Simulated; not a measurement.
**KNi2S2 (I4/mmm): equation of state**

Program: an electronic-structure code. Level of theory: DFT PBE, scalar-relativistic, plane waves, PAW. These are calculated values, not measurements.

These runs use a low cutoff (300 eV) and a coarse mesh on purpose, to show what cheap settings give: their numbers aren't properties of the material.

### Step 1. The system as given

It takes space group I4/mmm (No. 139, tetragonal). The conventional cell has a = 3.821 Å, b = 3.821 Å, c = 12.586 Å, α = 90.00°, β = 90.00°, γ = 90.00°. K (site symmetry 4/mmm) has 8 S at 3.32 Å and 8 Ni at 3.68 Å as nearest neighbours. Around Ni (site symmetry -4m2) lie 4 S at 2.26 Å. Around S (site symmetry 4mm) lie 4 Ni at 2.26 Å.

As a file:

```
CELL_PARAMETERS angstrom
-1.91056 1.91056 6.29309
1.91056 -1.91056 6.29309
1.91056 1.91056 -6.29309
ATOMIC_POSITIONS crystal
K 0.00000 0.00000 0.00000
Ni 0.75000 0.25000 0.50000
Ni 0.25000 0.75000 0.50000
S 0.34663 0.34663 0.00000
S 0.65337 0.65337 0.00000
```

This cell comes from an earlier session at PBE: 18.377 Å³/atom at -0.02 GPa, on a 6×6×6 mesh.

Volume factors to run: 0.980, 1.020, 0.960, 1.040.

### Step 2. At 0.980 of the relaxed volume

Contents of input.yaml:

```yaml
crystal:
  lattice:
    - [-1.8977326445, 1.8977326445, 6.2508533151]
    - [1.8977326445, -1.8977326445, 6.2508533151]
    - [1.8977326445, 1.8977326445, -6.2508533151]
  atoms:
    - { symbol: K, position: [0.0, 0.0, 0.0] }
    - { symbol: Ni, position: [0.75, 0.25, 0.5] }
    - { symbol: Ni, position: [0.25, 0.75, 0.5] }
    - { symbol: S, position: [0.3466347227, 0.3466347227, 0.0] }
    - { symbol: S, position: [0.6533652773, 0.6533652773, 0.0] }
basis:
  ecutwfc: 300
  ecutrho_ratio: 4
kpoints:
  mp_grid: { grid: [6, 6, 6] }
hamiltonian:
  xc: pbe
scf:
  occupations: { method: gaussian, width: 0.05 }
output:
  forces: true
  stress: true
  eigenvalues: true
relax:
  f_tol: 0.01
  max_steps: 40
  cell: { stress_tol: 0.1, fix: [volume] }
```

Run with:

```
$ dft run input.yaml --threads 1 --pin off --max-ram 2560MiB --backend cpu --events-out ev --progress --plain --runs-dir out
```

**Question.** How long does this run take on 1 thread of Intel Xeon 6975P-C (Granite Rapids), shared host, and how much memory does it need?

About 13 s, with a peak of 0.52 GiB.
